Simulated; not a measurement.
# O on a two-dimensional sheet of GaN of the honeycomb type: a line through an energy map, part 2 of 4

Aim: follow the energy of O on a two-dimensional sheet of GaN of the honeycomb type (2 atoms of substrate and one adsorbate in a 1 × 1 cell) along one coordinate, height of O3 above the plane of Ga1, with the other held at position of O3 along the long diagonal of the hexagonal surface cell, from above Ga1 = 1.85 Å.

DFT PBE+D3(BJ), scalar-relativistic, plane waves, PAW. Earlier steps stand in the parts before.

### Step 5. The run at (1.85 Å, 1.50 Å)

Input file input.yaml:

```yaml
crystal:
  lattice:
    - [3.2065728721, 0.0, 0.0]
    - [-1.603286436, 2.7769735663, 0.0]
    - [0.0, 0.0, 17.0]
  atoms:
    - { symbol: Ga, position: [0.3333333333, 0.6666666667, 0.2352941176] }
    - { symbol: "N", position: [0.6666666667, 0.3333333333, 0.2352941176] }
    - { symbol: O, position: [0.6666666667, 0.3333333333, 0.3235294118], spin: 2.0 }
basis:
  ecutwfc: 420
kpoints:
  mp_grid: { grid: [9, 9, 1] }
hamiltonian:
  xc: pbe
  pseudopotentials: { kind: paw, paw: { folder: soft_1 } }
  dispersion: d3bj
scf:
  occupations: { method: gaussian, width: 0.05 }
output:
  forces: true
  eigenvalues: true
  populations: true
magnetization:
  spin_polarized: true
efield:
  axis: 3
  dipole_correction: true
  ramp_width: 0.04
```

Run with:

```console
dft run input.yaml --threads 1 --pin off --max-ram 3072MiB --backend cpu --events-out ev --progress --plain --runs-dir out
```

Log:

```text
Warning: RAYON_NUM_THREADS=1 ignored (pool sized by the plan → 1); use --threads N
Engine: dft, aarch64-unknown-linux-gnu
Pseudopotentials: kind: paw
Pseudopotential: Ga, paw, valence charge 13, recommended cutoff 420 eV (normal), <dir>
Pseudopotential: N, paw, valence charge 5, recommended cutoff 420 eV (normal), <dir>
Pseudopotential: O, paw, valence charge 6, recommended cutoff 420 eV (normal), <dir>
Functional definition: PBE
  parameter kappa = 0.804
  parameter beta = 0.06672455060314922
  exchange = pbe_x(kappa = kappa, mu = beta*pi^2/3)
  correlation = pbe_c(beta = beta)
Crystal: 3 atoms, lattice volume = 151.378 Å³
Basis set: ecut = 420 eV, 2985 PW (Γ), exchange–correlation on 48×48×240 points (8 copies of the dense FFT grid, shifted against one another)
Bands: 17, of which v1, the nominal top of the filled ones, is band 12 counted from 1 (11 counted from 0)
Symmetry: 6 space group operations
k-points: 12 of 81 (time reversal used)
Non-local potential: Ga, projectors of the file, l = 0: 2, l = 1: 2, l = 2: 3, l = 3: 1
Non-local potential: N, projectors of the file, l = 0: 2, l = 1: 2, l = 2: 1
Non-local potential: O, projectors of the file, l = 0: 2, l = 1: 2, l = 2: 1
PAW form: soft (Blöchl's): semilocal exchange-correlation on the pseudo side does not see the compensation charge
PAW one-centre angular grid: Ga, 590 points (default); XC on 64 Gauss nodes
PAW one-centre angular grid: N, 110 points (default); XC on 64 Gauss nodes
PAW one-centre angular grid: O, 110 points (default); XC on 64 Gauss nodes
Initial density: superposition of atomic densities (neutral atoms: chi_scale 0, normalization atom)
Starting moments: Σ|m| = 2 μB on 1 of 3 sites
Initial wavefunctions: pseudopotential atomic-orbital guess
Functional: x = pbe(κ = 0.804, μ = 0.2195149727645171), c = pbe(β = 0.06672455060314922)
SCF iter   1: F=—  HF=-4732.450050 eV  |F-HF|=—  |Δ(HF+E_count)|=         —  Δρ=7.29e-2 (↑4.04e-2 ↓7.29e-2)  dr2=9.77e0  dr2_m=2.73e0  M=0.000 μB ∫|m|=0.467 μB  β_m=0.30  ethr=3.10e-3  p=-0.000 e·Å  D=-1.25e-6 V/Å  ΔV_dip=0.00 eV  dr2_dipole=7.13e-1  V_vac-E_F(+/−)=7.08/7.08 eV  ⟨swp⟩=7.4  Hψ=2461  notcnv=0
efield: sawtooth ramp at fractional position 0.7594 (placed from the atoms, in the widest stretch of the axis that holds none; the zero of the levels goes with the place), width 0.0400; the density the first Hamiltonian is built on has a dipole p = -0.000 e·Å; the dipole correction subtracts the counter field D = -1.25e-6 V/Å, which shifts the + side's vacuum level by +0.00 eV against the − side's; the planar-averaged density in the ramp window peaks in size at 5.0e-6 e/Å³
preconditioner: auto → none  [insulator: Δε(μ)=1.279 eV  Ē_g=16.550 eV  σ=0.050 eV  W_gap=1.00  n_scr=10 (ndim 8)  ℏωp=14.8 eV  f_vac=0.701  D(μ)=0.00/eV (n_scr^D=0)  ε∞_Penn≈1.8]
SCF iter   2: F=—  HF=-4731.194959 eV  |F-HF|=—  |Δ(HF+E_count)|=    1.26e0  Δρ=4.31e-2 (↑4.31e-2 ↓1.50e-2)  dr2=9.51e0  dr2_m=5.08e-1  M=0.554 μB ∫|m|=0.884 μB  β_m=0.30  ethr=3.10e-3  p=-0.328 e·Å  D=-3.92e-1 V/Å  ΔV_dip=6.66 eV  dr2_dipole=1.92e0  V_vac-E_F(+/−)=7.86/1.20 eV  ⟨swp⟩=3.7  Hψ=1124  notcnv=0  defer=25  κ⁻¹=1.0e0(r=1)
SCF iter   3: F=—  HF=-4731.058024 eV  |F-HF|=—  |Δ(HF+E_count)|=   1.37e-1  Δρ=4.21e-2 (↑2.12e-2 ↓4.21e-2)  dr2=2.83e0  dr2_m=1.08e0  M=0.000 μB ∫|m|=0.349 μB  β_m=0.30  ethr=3.10e-3  p=-0.066 e·Å  D=-7.92e-2 V/Å  ΔV_dip=1.35 eV  dr2_dipole=4.42e-1  V_vac-E_F(+/−)=6.64/5.30 eV  ⟨swp⟩=3.9  Hψ=1112  notcnv=0  defer=19  κ⁻¹=3.0e-2(r=2)
SCF iter   4: F=—  HF=-4730.810743 eV  |F-HF|=—  |Δ(HF+E_count)|=   2.47e-1  Δρ=2.49e-2 (↑1.91e-2 ↓2.49e-2)  dr2=5.03e-1  dr2_m=5.59e-1  M=0.011 μB ∫|m|=0.303 μB  β_m=0.30  ethr=3.10e-3  p=-0.155 e·Å  D=-1.85e-1 V/Å  ΔV_dip=3.14 eV  dr2_dipole=8.38e-2  V_vac-E_F(+/−)=7.17/4.03 eV  ⟨swp⟩=2.0  Hψ=724  notcnv=0  defer=24  κ⁻¹=1.3e-3(r=3)
SCF iter   5: F=—  HF=-4730.840475 eV  |F-HF|=—  |Δ(HF+E_count)|=   2.97e-2  Δρ=1.62e-2 (↑1.62e-2 ↓1.40e-2)  dr2=4.97e-2  dr2_m=2.91e-1  M=0.025 μB ∫|m|=0.270 μB  β_m=0.30  ethr=2.10e-3  p=-0.229 e·Å  D=-2.74e-1 V/Å  ΔV_dip=4.66 eV  dr2_dipole=2.80e-4  V_vac-E_F(+/−)=7.36/2.71 eV  ⟨swp⟩=3.1  Hψ=792  notcnv=0  defer=24  κ⁻¹=3.9e-4(r=4)
SCF iter   6: F=—  HF=-4730.892247 eV  |F-HF|=—  |Δ(HF+E_count)|=   5.18e-2  Δρ=1.15e-2 (↑1.15e-2 ↓1.04e-2)  dr2=8.81e-3  dr2_m=1.66e-1  M=0.025 μB ∫|m|=0.225 μB  β_m=0.30  ethr=2.07e-4  p=-0.251 e·Å  D=-3.00e-1 V/Å  ΔV_dip=5.10 eV  dr2_dipole=1.74e-3  V_vac-E_F(+/−)=7.38/2.28 eV  ⟨swp⟩=4.0  Hψ=902  notcnv=0  defer=21  κ⁻¹=4.4e-5(r=5)
SCF iter   7: F=—  HF=-4730.922388 eV  |F-HF|=—  |Δ(HF+E_count)|=   3.01e-2  Δρ=8.47e-3 (↑8.47e-3 ↓8.45e-3)  dr2=2.71e-4  dr2_m=9.92e-2  M=0.025 μB ∫|m|=0.183 μB  β_m=0.30  ethr=3.67e-5  p=-0.244 e·Å  D=-2.92e-1 V/Å  ΔV_dip=4.96 eV  dr2_dipole=8.54e-8  V_vac-E_F(+/−)=7.40/2.44 eV  ⟨swp⟩=2.1  Hψ=535  notcnv=0  defer=21  κ⁻¹=1.6e-6(r=6)
SCF iter   8: F=—  HF=-4730.940803 eV  |F-HF|=—  |Δ(HF+E_count)|=   1.84e-2  Δρ=6.61e-3 (↑6.44e-3 ↓6.61e-3)  dr2=1.19e-4  dr2_m=5.91e-2  M=0.025 μB ∫|m|=0.152 μB  β_m=0.34  ethr=1.13e-6  p=-0.244 e·Å  D=-2.91e-1 V/Å  ΔV_dip=4.95 eV  dr2_dipole=1.99e-5  V_vac-E_F(+/−)=7.44/2.49 eV  ⟨swp⟩=2.9  Hψ=794  notcnv=0  defer=21
Mixer restart at iter 8: flushing history
spin-set hold released at iteration 8 (site moments contracting): the magnetisation degrees of freedom join the quasi-Newton model from the next iteration; the mixer history was flushed
SCF iter   9: F=—  HF=-4730.952606 eV  |F-HF|=—  |Δ(HF+E_count)|=   1.18e-2  Δρ=4.91e-3 (↑4.91e-3 ↓4.78e-3)  dr2=8.40e-5  dr2_m=3.26e-2  M=0.024 μB ∫|m|=0.126 μB  β_m=0.30  ethr=4.97e-7  p=-0.246 e·Å  D=-2.93e-1 V/Å  ΔV_dip=4.99 eV  dr2_dipole=1.38e-5  V_vac-E_F(+/−)=7.49/2.50 eV  ⟨swp⟩=3.0  Hψ=766  notcnv=0  defer=21  κ⁻¹=1.0e0(r=1)
density mixer auto → broyden: gapped, with few screened modes (density of states about μ 0.66 of a free-electron gas's, 10 screened modes)
SCF iter  10: F=—  HF=-4730.969366 eV  |F-HF|=—  |Δ(HF+E_count)|=   1.68e-2  Δρ=1.89e-3 (↑3.93e-4 ↓1.89e-3)  dr2=1.27e-2  dr2_m=1.42e-3  M=0.003 μB ∫|m|=0.042 μB  β_m=0.30  ethr=3.50e-7  p=-0.240 e·Å  D=-2.87e-1 V/Å  ΔV_dip=4.89 eV  dr2_dipole=2.35e-3  V_vac-E_F(+/−)=7.54/2.66 eV  ⟨swp⟩=3.7  Hψ=1136  notcnv=0  defer=21  κ⁻¹=8.0e-2(r=2)
SCF iter  11: F=—  HF=-4730.968401 eV  |F-HF|=—  |Δ(HF+E_count)|=   9.65e-4  Δρ=5.26e-4 (↑5.26e-4 ↓4.80e-4)  dr2=4.05e-5  dr2_m=3.32e-4  M=0.007 μB ∫|m|=0.035 μB  β_m=0.56  ethr=3.50e-7  p=-0.247 e·Å  D=-2.95e-1 V/Å  ΔV_dip=5.02 eV  dr2_dipole=1.95e-6  V_vac-E_F(+/−)=7.59/2.57 eV  ⟨swp⟩=3.0  Hψ=875  notcnv=0  defer=21  κ⁻¹=2.7e-4(r=3)
SCF iter  12: F=—  HF=-4730.969172 eV  |F-HF|=—  |Δ(HF+E_count)|=   7.71e-4  Δρ=1.73e-4 (↑1.61e-4 ↓1.73e-4)  dr2=8.39e-5  dr2_m=3.01e-5  M=0.000 μB ∫|m|=0.009 μB  β_m=0.44  ethr=1.69e-7  p=-0.248 e·Å  D=-2.96e-1 V/Å  ΔV_dip=5.04 eV  dr2_dipole=1.39e-5  V_vac-E_F(+/−)=7.60/2.56 eV  ⟨swp⟩=3.0  Hψ=775  notcnv=0  defer=21  κ⁻¹=1.2e-4(r=4)
SCF iter  13: F=—  HF=-4730.969252 eV  |F-HF|=—  |Δ(HF+E_count)|=   8.01e-5  Δρ=6.28e-5 (↑6.28e-5 ↓5.43e-5)  dr2=3.01e-6  dr2_m=4.26e-6  M=-0.000 μB ∫|m|=0.003 μB  β_m=0.30  ethr=1.69e-7  p=-0.247 e·Å  D=-2.96e-1 V/Å  ΔV_dip=5.03 eV  dr2_dipole=4.99e-7  V_vac-E_F(+/−)=7.60/2.57 eV  ⟨swp⟩=2.0  Hψ=618  notcnv=0  defer=21  κ⁻¹=5.7e-5(r=5)
SCF iter  14: F=—  HF=-4730.969264 eV  |F-HF|=—  |Δ(HF+E_count)|=   1.21e-5  Δρ=4.08e-5 (↑4.08e-5 ↓1.78e-5)  dr2=2.94e-6  dr2_m=1.13e-6  M=0.001 μB ∫|m|=0.003 μB  β_m=0.38  ethr=1.25e-8  p=-0.248 e·Å  D=-2.96e-1 V/Å  ΔV_dip=5.03 eV  dr2_dipole=5.99e-7  V_vac-E_F(+/−)=7.60/2.56 eV  ⟨swp⟩=2.0  Hψ=677  notcnv=0  defer=21  κ⁻¹=4.1e-6(r=6)
SCF iter  15: F=—  HF=-4730.969266 eV  |F-HF|=—  |Δ(HF+E_count)|=   1.99e-6  Δρ=1.50e-5 (↑1.50e-5 ↓1.20e-5)  dr2=8.08e-8  dr2_m=2.46e-7  M=0.000 μB ∫|m|=0.001 μB  β_m=0.51  ethr=4.17e-10  p=-0.248 e·Å  D=-2.96e-1 V/Å  ΔV_dip=5.03 eV  dr2_dipole=1.60e-8  V_vac-E_F(+/−)=7.60/2.56 eV  ⟨swp⟩=11.4  Hψ=2698  notcnv=0  κ⁻¹=5.3e-7(r=7)
SCF iter  16: F=—  HF=-4730.969266 eV  |F-HF|=—  |Δ(HF+E_count)|=   4.95e-7  Δρ=7.10e-6 (↑5.51e-6 ↓7.10e-6)  dr2=5.96e-8  dr2_m=4.60e-8  M=0.000 μB ∫|m|=0.000 μB  β_m=0.91  ethr=3.37e-10  p=-0.248 e·Å  D=-2.96e-1 V/Å  ΔV_dip=5.03 eV  dr2_dipole=7.39e-9  V_vac-E_F(+/−)=7.60/2.57 eV  ⟨swp⟩=6.2  Hψ=1912  notcnv=0  κ⁻¹=1.4e-7(r=8)
SCF iter  17: F=—  HF=-4730.969266 eV  |F-HF|=—  |Δ(HF+E_count)|=   5.92e-9  Δρ=4.13e-6 (↑4.13e-6 ↓3.80e-6)  dr2=4.36e-9  dr2_m=2.08e-8  M=0.000 μB ∫|m|=0.000 μB  β_m=1.20  ethr=2.48e-10  p=-0.248 e·Å  D=-2.96e-1 V/Å  ΔV_dip=5.03 eV  dr2_dipole=3.64e-10  V_vac-E_F(+/−)=7.60/2.56 eV  ⟨swp⟩=4.4  Hψ=1267  notcnv=0  κ⁻¹=4.5e-8(r=8)
SCF iter  18: F=—  HF=-4730.969266 eV  |F-HF|=—  |Δ(HF+E_count)|=   1.30e-8  Δρ=1.98e-6 (↑1.87e-6 ↓1.98e-6)  dr2=1.01e-10  dr2_m=5.12e-9  M=0.000 μB ∫|m|=0.000 μB  β_m=1.20  ethr=1.81e-11  p=-0.248 e·Å  D=-2.96e-1 V/Å  ΔV_dip=5.03 eV  dr2_dipole=2.42e-12  V_vac-E_F(+/−)=7.60/2.57 eV  ⟨swp⟩=3.7  Hψ=1203  notcnv=0  κ⁻¹=4.7e-8(r=8)
SCF iter  19: F=—  HF=-4730.969266 eV  |F-HF|=—  |Δ(HF+E_count)|=   1.21e-8  Δρ=9.73e-7 (↑9.73e-7 ↓6.82e-7)  dr2=7.49e-10  dr2_m=9.25e-10  M=0.000 μB ∫|m|=0.000 μB  β_m=1.20  ethr=1.00e-12  p=-0.248 e·Å  D=-2.96e-1 V/Å  ΔV_dip=5.03 eV  dr2_dipole=1.48e-10  V_vac-E_F(+/−)=7.60/2.57 eV  ⟨swp⟩=3.8  Hψ=1016  notcnv=0  κ⁻¹=1.4e-7(r=8)
SCF iter  20: F=-4730.969266 eV  HF=-4730.969266 eV  |F-HF|=1.16e-9  |Δ(HF+E_count)|=   6.52e-9  Δρ=9.93e-8 (↑5.80e-8 ↓9.93e-8)  dr2=2.04e-11  dr2_m=3.49e-12  M=0.000 μB ∫|m|=0.000 μB  ethr=1.00e-12  p=-0.248 e·Å  D=-2.96e-1 V/Å  ΔV_dip=5.03 eV  dr2_dipole=9.43e-13  V_vac-E_F(+/−)=7.60/2.57 eV  ⟨swp⟩=3.5  Hψ=997  notcnv=0
SCF 1 converged in 20 iterations: F = -4730.969266 eV  dr2 = 2.04e-11
WARN: the starting moments were not kept: the SCF closed with an absolute magnetisation of 2.3e-5 μB, where they sum to 2 μB in size (1 site). That is at most 0.1 of that sum. Measured as dr2_m measures the in/out step, that magnetisation stands 3.8e-10 eV from none, at or under the dr2_threshold of 1.0e-7 eV: it is no larger than a step whose dr2_m would equal this threshold. The system may hold no moment; this SCF shows only that its start led to no more than that. To try another start: raise the starting moments (crystal.atoms[].spin, magnetization.per_species, magnetization.initial_magnetization, or on a non-collinear deck that types none of these the spinor_matrix: blocks that start its atoms; where the total moment is fixed, keep their sum and leave initial_magnetization as it is; typed ones take the place of any that the run laid by itself, positive ones on a crystal's lanthanoids without a Hubbard term where scf.initial_density.shell_occupations: [] is typed) or, if the notice of its spin-set hold's release reads "site moments contracting" or "site moments show no strong build", lengthen the hold (scf.mixing.spin_hold: { on: { confirm: 4 } }). Each may lead to a state that holds a moment. A second SCF, from the converged charge density, with the starting moments and any scf.initial_density.shell_occupations laid on it anew, would have followed, and was not run: the deck does not ask for one (magnetization.retry_lost_moments is false, the default). To let it run, set magnetization.retry_lost_moments: true and run the deck again, where that key's refused combinations let it; where memory then withholds it, that run's warning says so.
this state was not tested for a lower state beside it, because the mixer in use, unlike msr1, does not test its closes by its own steps (another_mixer; see scf.mixing.algorithm and scf.lower_state_search)
SCF converged after 20 iterations
Magnetization: 0.0000 μB (12.0000 up, 12.0000 down)
Absolute magnetization: 0.0000 μB (∫|ρ↑−ρ↓|, with the PAW one-centre terms)
Spin contamination: 0.0000 ħ² per cell (⟨S²⟩ above its minimum at these occupations)
Per-site moments (μB) at R_I (Å): [(-2.894501091910258e-7, 0.7636677307358867), (2.289947167943842e-6, 0.6187500005775001), (1.1014366423253937e-5, 0.6187500005775001)]
Free energy (F): -4730.969266 eV
Harris-Foulkes:  -4730.969266 eV  (|F-HF|=1.16e-9)
Internal energy: -4730.968205 eV  (E = F + TS)
E sigma→0 (E₀):  -4730.968736 eV
Entropy (-TS):   -0.001061 eV (-0.354 meV/atom)
Fermi energy:    -2.110466 eV
Dipole field:    D = -0.295959 V/Å  (p = -0.247589 e·Å, saw-weighted, corrected)
Work function:   Φ+ = 7.5963 eV   Φ− = 2.5650 eV
Levels:          The Fermi level and band energies are counted from a zero that moves with the ramp; work functions are not
--- Per-component energies (eV) ---
  E_band       = -323.479330
  E_kinetic    = 406.975086
  E_local      = -13608.116005  (includes V_loc(G=0)·N_el)
  E_nonlocal   = -1.946496
  E_hartree    = 6789.899501
  E_xc         = -192.167505
  E_vxc        = -219.819884  (∫ρ·V_xc dr)
  E_paw        = -2285.993766  (= ΣΔE_a)
  E_vpaw       = -477.781932  (= ΣTr[D̂ρ^β])
  E_aug_tail   = 0.001413  (compensation charges beyond the density's cutoff)
  E_efield     = 0.036638  (sawtooth field / dipole correction)
  E_vefield    = -2.590352  (∫n·V_field dr)
  E_ewald      = 4160.617484
  E_disp       = -0.274556  (pairwise vdW)
  E_smearing   = -0.001061  (= −TS)
  E_closure    = -0.000000  (closes the sum)
  Σ components = -4730.969266   (vs F -4730.969266, Δ=0.00e0)
--- Forces (eV/Å), atoms counted from 1 ---
  atom   1  Ga     0.00000000     0.00000000     1.22944754
  atom   2  N     -0.00000000     0.00000000    -1.35557653
  atom   3  O     -0.00000000     0.00000000     0.12608418
  max |Σ_I F_I| component: 4.48e-5 eV/Å
--- Band table (eV; the first three rows and the last of 24) ---
  k-point 0 ↑: bands = ["-23.4738", "-18.5221", "-18.3185", "-18.3185", "-17.9063", "-17.9063", "-16.0403", "-8.4227", "-6.7281", "-6.7281", "-2.1315", "-2.1315", "-2.1208", "-1.4095", "0.6852", "2.5168", "4.1947"]
  k-point 1 ↑: bands = ["-23.4107", "-18.5042", "-18.3027", "-18.2811", "-17.9089", "-17.9052", "-15.9729", "-8.4437", "-7.3602", "-6.9292", "-2.6055", "-2.1923", "-1.5177", "-0.9535", "0.9254", "2.7380", "4.2519"]
  k-point 2 ↑: bands = ["-23.2500", "-18.4766", "-18.2399", "-18.1841", "-17.9154", "-17.8891", "-15.7758", "-9.2198", "-7.8526", "-7.4105", "-3.3339", "-2.3324", "-0.7939", "0.1334", "1.6029", "3.3128", "4.1914"]
  k-point 11 ↓: bands = ["-22.8688", "-18.3931", "-18.0940", "-17.9829", "-17.9547", "-17.6919", "-14.8696", "-11.2309", "-10.1562", "-7.3778", "-4.0739", "-3.4381", "1.7046", "2.5759", "3.8847", "4.0827", "6.1150"]
--- Löwdin populations: 3 sites ---
  site symbol       q [e]    m [muB]
     0     Ga     12.0490    -0.0000
     1      N      5.4471     0.0000
     2      O      6.3988     0.0000
  spilling = 0.004377 (of n_electrons = 24.000000)
```

Run time: 15 s. Hardware: 1 thread of Arm Neoverse V1, shared host; peak memory 0.34 GiB.

This gives work function 7.60 eV (top face), 2.57 eV (bottom face); dipole along +c -0.248 e·Å per cell.

### Step 6. Point (1.85 Å, 2.03 Å)

input.yaml: that of step 5 with these lines changed.

```diff
@@ -8,3 +8,3 @@
     - { symbol: "N", position: [0.6666666667, 0.3333333333, 0.2352941176] }
-    - { symbol: O, position: [0.6666666667, 0.3333333333, 0.3235294118], spin: 2.0 }
+    - { symbol: O, position: [0.6666666667, 0.3333333333, 0.3547058824], spin: 2.0 }
 basis:
```

Run with:

```console
dft run input.yaml --threads 1 --pin off --max-ram 3072MiB --backend cpu --events-out ev --progress --plain --runs-dir out
```

Log:

```text
[... 55 lines left out ...]
SCF 1 converged in 20 iterations: F = -4729.844837 eV  dr2 = 8.66e-10
SCF converged after 20 iterations
an eigenvalue changed by more than its tolerance at an iteration that met the thresholds in force, so the SCF went on 1 time: the last check found none over its tolerance
Magnetization: 1.7123 μB (12.8561 up, 11.1439 down)
Absolute magnetization: 1.7854 μB (∫|ρ↑−ρ↓|, with the PAW one-centre terms)
Spin contamination: 0.0241 ħ² per cell (⟨S²⟩ above its minimum at these occupations)
Per-site moments (μB) at R_I (Å): [(0.0027011631138415862, 0.7636677307358867), (0.1428970514810481, 0.7636677307358867), (1.3419621711093084, 0.8373750006600003)]
Free energy (F): -4729.844837 eV
Harris-Foulkes:  -4729.844837 eV  (|F-HF|=2.83e-8)
Internal energy: -4729.841216 eV  (E = F + TS)
E sigma→0 (E₀):  -4729.843027 eV
Entropy (-TS):   -0.003620 eV (-1.207 meV/atom)
Fermi energy:    -2.831486 eV
Dipole field:    D = -0.237231 V/Å  (p = -0.198459 e·Å, saw-weighted, corrected)
Work function:   Φ+ = 7.8158 eV   Φ− = 3.7830 eV
Levels:          The Fermi level and band energies are counted from a zero that moves with the ramp; work functions are not
--- Per-component energies (eV) ---
  E_band       = -312.896766
  E_kinetic    = 398.634924
  E_local      = -12692.485267  (includes V_loc(G=0)·N_el)
  E_nonlocal   = -1.699845
  E_hartree    = 6338.250982
  E_xc         = -189.683074
  E_vxc        = -216.361490  (∫ρ·V_xc dr)
  E_paw        = -2284.070033  (= ΣΔE_a)
  E_vpaw       = -474.645660  (= ΣTr[D̂ρ^β])
  E_aug_tail   = 0.001364  (compensation charges beyond the density's cutoff)
  E_efield     = 0.023540  (sawtooth field / dipole correction)
  E_vefield    = -2.842391  (∫n·V_field dr)
  E_ewald      = 3701.470409
  E_disp       = -0.284218  (pairwise vdW)
  E_smearing   = -0.003620  (= −TS)
  E_closure    = 0.000000  (closes the sum)
  Σ components = -4729.844837   (vs F -4729.844837, Δ=0.00e0)
--- Forces (eV/Å), atoms counted from 1 ---
  atom   1  Ga     0.00000000     0.00000000     1.09143617
  atom   2  N     -0.00000000    -0.00000000    -1.43513771
  atom   3  O      0.00000000     0.00000000     0.34366237
  max |Σ_I F_I| component: 3.92e-5 eV/Å
--- Band table (eV; the first three rows and the last of 24) ---
  k-point 0 ↑: bands = ["-21.1664", "-19.4801", "-17.8593", "-17.8593", "-17.5518", "-17.5518", "-16.7839", "-8.0218", "-5.3744", "-5.3744", "-4.2728", "-4.2728", "-3.9830", "-1.7031", "0.4581", "2.0802", "3.7097"]
  k-point 1 ↑: bands = ["-21.1114", "-19.4149", "-17.8566", "-17.8242", "-17.5645", "-17.5540", "-16.7315", "-7.9096", "-6.1873", "-5.5618", "-4.6057", "-4.3533", "-3.8272", "-1.0328", "0.7322", "2.2448", "3.8169"]
  k-point 2 ↑: bands = ["-20.9760", "-19.2564", "-17.8306", "-17.7328", "-17.5953", "-17.5596", "-16.5583", "-7.8894", "-7.5451", "-6.0394", "-5.0980", "-4.5056", "-3.5675", "-0.0674", "1.4416", "2.6065", "4.1431"]
  k-point 11 ↓: bands = ["-19.3880", "-17.8864", "-17.7491", "-17.6021", "-17.5387", "-17.4040", "-15.2405", "-10.0793", "-8.8316", "-5.3850", "-3.7090", "-3.4457", "-0.7985", "1.6557", "3.7357", "4.6970", "6.4502"]
--- Löwdin populations: 3 sites ---
  site symbol       q [e]    m [muB]
     0     Ga     12.0804    -0.0061
     1      N      5.6690     0.1878
     2      O      6.1828     1.5288
  spilling = 0.002828 (of n_electrons = 24.000000)
```

Wall time 13 s (1 thread of Arm Neoverse V1, shared host); peak memory 0.37 GiB.

From the log: work function 7.82 eV (top face), 3.78 eV (bottom face); dipole along +c -0.198 e·Å per cell.

(Continued in part 3 of 4.)
